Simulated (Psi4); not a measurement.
# PBE/def2-SVP run of GeH3O2F (SMILES [OH][GeH]([OH])[F])

What is the energy change on altering one bond length of GeH3O2F at PBE/def2-SVP? 

The calculation is run with Psi4 1.11.

## 1. The structure to begin with

GeH3O2F has 7 atoms, charge 0, and is taken as a singlet. As SMILES, `[OH][GeH]([OH])[F]`. Geometry: relaxed at PBE0-D4/def2-TZVP. This is one conformer, not always the lowest.

Bond lengths: O1–Ge2 1.758 Å, Ge2–O3 1.748 Å, Ge2–F4 1.736 Å, O1–H5 0.961 Å, Ge2–H6 1.522 Å, O3–H7 0.961 Å. Angles: O1–Ge2–O3 108.4°, O1–Ge2–F4 104.7°, O3–Ge2–F4 110.1°, O1–Ge2–H6 116.0°, O3–Ge2–H6 108.9°, F4–Ge2–H6 108.5°, Ge2–O1–H5 112.4°, Ge2–O3–H7 112.8°.

## 2. Energy and forces at PBE/def2-SVP

The input, input.dat:

```
memory 2200 MB

molecule molecule1 {
  0 1
  O
  Ge 1 r2
  O 2 r3 1 a3
  F 2 r4 3 a4 1 d4
  H 1 r5 2 a5 4 d5
  H 2 r6 4 a6 5 d6
  H 3 r7 2 a7 6 d7

  r2 = 1.758076
  r3 = 1.747675
  a3 = 108.44394
  r4 = 1.735697
  a4 = 110.10918
  d4 = 113.97581
  r5 = 0.960852
  a5 = 112.39665
  d5 = 19.34784
  r6 = 1.521643
  a6 = 108.50567
  d6 = 117.09271
  r7 = 0.961242
  a7 = 112.75706
  d7 = -164.09512
  symmetry c1
}

set {
  basis def2-SVP
  reference rks
  puream true
  e_convergence 1e-09
  d_convergence 1e-08
  scf_type pk
  dft_radial_points 99
  dft_spherical_points 590
}

result, w = gradient('pbe', return_wfn=True)
oeprop(w, 'DIPOLE', 'MULLIKEN_CHARGES', 'WIBERG_LOWDIN_INDICES')
print_variables()
```

Started as:

```bash
$ psi4 input.dat output.dat -n 1
```

output.dat:

```text
[...]
  Running in c1 symmetry.
[...]
  Nuclear repulsion =  327.327972022142660
[...]
  Multiplicity = 1
[...]
  Nalpha       = 30
  Nbeta        = 30
[...]
    Number of basis functions: 89
[...]
   @RKS iter   1: -2326.73078697772644   -1.87294e+00   2.82191e-02 ADIIS/DIIS
[...]
   @RKS iter  12: -2328.15231862783321   -6.82121e-12   4.78324e-09 DIIS
[...]
    Orbital Energies [Eh]
    ---------------------
    Doubly Occupied:
       1A   -397.059341     2A    -49.187384     3A    -43.815024
       4A    -43.814374     5A    -43.813868     6A    -24.231610
       7A    -18.767787     8A    -18.767527     9A     -6.016772
      10A     -4.236391    11A     -4.234609    12A     -4.232079
      13A     -1.154456    14A     -1.147527    15A     -1.140816
      16A     -1.138711    17A     -1.138413    18A     -1.015037
      19A     -0.905697    20A     -0.886360    21A     -0.532362
      22A     -0.454757    23A     -0.420160    24A     -0.376757
      25A     -0.347168    26A     -0.330613    27A     -0.312507
      28A     -0.298893    29A     -0.277375    30A     -0.269618
[...]
  @RKS Final Energy: -2328.15231862783321
   => Energetics <=
    Nuclear Repulsion Energy =            327.3279720221426601
    One-Electron Energy =               -3894.8854544884229654
    Two-Electron Energy =                1346.7338829228619943
    DFT Exchange-Correlation Energy =    -107.3287190844150132
    Empirical Dispersion Energy =           0.0000000000000000
    VV10 Nonlocal Energy =                  0.0000000000000000
    Total Energy =                      -2328.1523186278332105
[...]
  -Total Gradient:
     Atom            X                  Y                   Z
    ------   -----------------  -----------------  -----------------
       1       -0.009732854379     0.010245197840     0.007978104380
       2       -0.005857976619    -0.003642079349    -0.001949051846
       3       -0.009282532228     0.003704136819    -0.013036340949
       4        0.011912583589    -0.006378165919    -0.003709302485
       5        0.009148699848    -0.009830413999     0.004814405743
       6       -0.004157058485    -0.001689109407    -0.002642214179
       7        0.008002605367     0.007661943317     0.008499240777
[...]
 Multipole Moments:
 ------------------------------------------------------------------------------------
     Multipole            Electronic (a.u.)      Nuclear  (a.u.)        Total (a.u.)
 ------------------------------------------------------------------------------------
 L = 1.  Multiply by 2.5417464519 to convert [e a0] to [Debye]
 Dipole X            :          0.2200295           -0.2458677           -0.0258382
 Dipole Y            :          2.3624225           -2.2701103            0.0923122
 Dipole Z            :          2.0543275           -2.5129331           -0.4586056
 Magnitude           :                                                    0.4685171
[...]
  Mulliken Charges: (a.u.)
   Center  Symbol    Alpha    Beta     Spin     Total
       1     O     4.18899  4.18899  0.00000 -0.37798
       2    GE    15.60590 15.60590  0.00000  0.78820
       3     O     4.18191  4.18191  0.00000 -0.36383
       4     F     4.67301  4.67301  0.00000 -0.34601
       5     H     0.40745  0.40745  0.00000  0.18509
       6     H     0.53794  0.53794  0.00000 -0.07587
       7     H     0.40480  0.40480  0.00000  0.19041
   Total alpha = 30.00000, Total beta = 30.00000, Total charge =  0.00000
  Wiberg Bond Indices using Orthogonal Lowdin Orbitals:
[...]
```

It took 14 s on 1 thread of Intel Xeon 6975P-C (Granite Rapids), shared host; peak memory 1.1 GiB.

## 3. The distorted shape, same level

The input, fgeh3o2.py:

```python
import psi4

psi4.set_memory(2200000000)
psi4.set_num_threads(1)
psi4.core.set_output_file('run.log', False)

molecule = psi4.geometry("""
0 1
O      0.569370     2.146492    -0.603932
Ge     0.814770     0.979392     0.687768
O      2.440470     0.350192     0.562968
F     -1.260300    -1.284500     0.113200
H     -0.286930     2.047992    -1.028532
H      0.590870     1.491992     2.102868
H      2.726670     0.237492    -0.347732
symmetry c1
no_reorient
no_com
""")

options = {'basis': 'def2-SVP', 'reference': 'rks', 'puream': True, 'e_convergence': 1e-09, 'd_convergence': 1e-08, 'scf_type': 'pk', 'dft_radial_points': 99, 'dft_spherical_points': 590}
psi4.set_options(options)

e_tot, wfn = psi4.gradient("pbe", return_wfn=True)
psi4.oeprop(wfn, "DIPOLE", "LOWDIN_CHARGES", "QUADRUPOLE")
print('gradient / Eh bohr^-1')
print(e_tot.np.round(6))
print(f'energy = {wfn.energy():.10f} Eh')
```

Started as:

```bash
$ python fgeh3o2.py
```

run.log, cut to the lines that bear on the results:

```text
[...]
  Running in c1 symmetry.
[...]
  Nuclear repulsion =  278.769474699816669
[...]
  Multiplicity = 1
[...]
  Nalpha       = 30
  Nbeta        = 30
[...]
    Number of basis functions: 89
[...]
   @RKS iter   1: -2326.56114520639812   -2.07659e+00   2.80301e-02 DIIS/ADIIS
[...]
   @RKS iter  20: -2328.00055856073323   -7.73070e-12   5.40818e-09 DIIS
[...]
  @RKS Final Energy: -2328.00055856073323
   => Energetics <=
    Nuclear Repulsion Energy =            278.7694746998166693
    One-Electron Energy =               -3796.7922515279442450
    Two-Electron Energy =                1297.2026905273887678
    DFT Exchange-Correlation Energy =    -107.1804722599945876
    Empirical Dispersion Energy =           0.0000000000000000
    VV10 Nonlocal Energy =                  0.0000000000000000
    Total Energy =                      -2328.0005585607332250
[...]
  -Total Gradient:
     Atom            X                  Y                   Z
    ------   -----------------  -----------------  -----------------
       1       -0.010468971714    -0.003269984733     0.000131138046
       2        0.024679537442     0.028245070666     0.006548408318
       3       -0.002116685790     0.001525782992    -0.016256384213
       4       -0.026244993918    -0.030076916912    -0.006588704345
       5        0.015948178162     0.000466082378     0.008270342782
       6        0.002906146297     0.000323498386    -0.008101258669
       7       -0.004700786250     0.002828257427     0.015990816962
[...]
 Multipole Moments:
 ------------------------------------------------------------------------------------
     Multipole            Electronic (a.u.)      Nuclear  (a.u.)        Total (a.u.)
 ------------------------------------------------------------------------------------
 L = 1.  Multiply by 2.5417464519 to convert [e a0] to [Debye]
 Dipole X            :        -77.9663828           79.0647616            1.0983788
 Dipole Y            :        -80.6096131           82.2616528            1.6520397
 Dipole Z            :        -44.3738251           44.2692307           -0.1045944
 Magnitude           :                                                    1.9866080
 L = 2.  Multiply by 1.3450342976 to convert [e a0^2] to [Debye ang]
 Quadrupole XX       :       -359.7098554          334.4130920          -25.2967634
 Quadrupole XY       :       -209.5875867          205.9104129           -3.6771738
[...]
```

The script printed:

```text
gradient / Eh bohr^-1
[[-0.010469 -0.00327   0.000131]
 [ 0.02468   0.028245  0.006548]
 [-0.002117  0.001526 -0.016256]
 [-0.026245 -0.030077 -0.006589]
 [ 0.015948  0.000466  0.00827 ]
 [ 0.002906  0.000323 -0.008101]
 [-0.004701  0.002828  0.015991]]
energy = -2328.0005585607 Eh
```

Wall time 17 s (1 thread of Intel Xeon 6975P-C (Granite Rapids), shared host); peak memory 1 GiB.

## 4. Results

Level: PBE/def2-SVP.

| quantity | value |
| --- | --- |
| first shape: total energy | -2328.15232 Eh |
| first shape: dipole moment | 1.19 D |
| first shape: HOMO energy | -7.34 eV |
| first shape: LUMO energy | -0.53 eV |
| first shape: HOMO–LUMO gap | 6.81 eV |
| first shape: largest force on an atom | 0.845 eV/Å |
| distorted shape: total energy | -2328.00056 Eh |
| distorted shape: dipole moment | 5.05 D |
| distorted shape: HOMO energy | -5.02 eV |
| distorted shape: LUMO energy | -4.49 eV |
| distorted shape: HOMO–LUMO gap | 0.53 eV |
| distorted shape: largest force on an atom | 2.080 eV/Å |
| energy change with the Ge2–F4 bond stretched from 1.736 to 3.124 Å | 4.130 eV |

What this shows: One bond (distorted shape) is far stretched, which a spin-restricted single reference describes badly; a broken-symmetry solution may lie lower. With the Ge2–F4 bond stretched from 1.736 to 3.124 Å the energy rises by 4.13 eV (398 kJ/mol). The first shape isn't relaxed at this level, so the change isn't measured from a minimum. A restricted reference can't describe the breaking bond well at this length. The largest force (first shape) is 0.84 eV/Å: the shape isn't a stationary point for this species at this level.
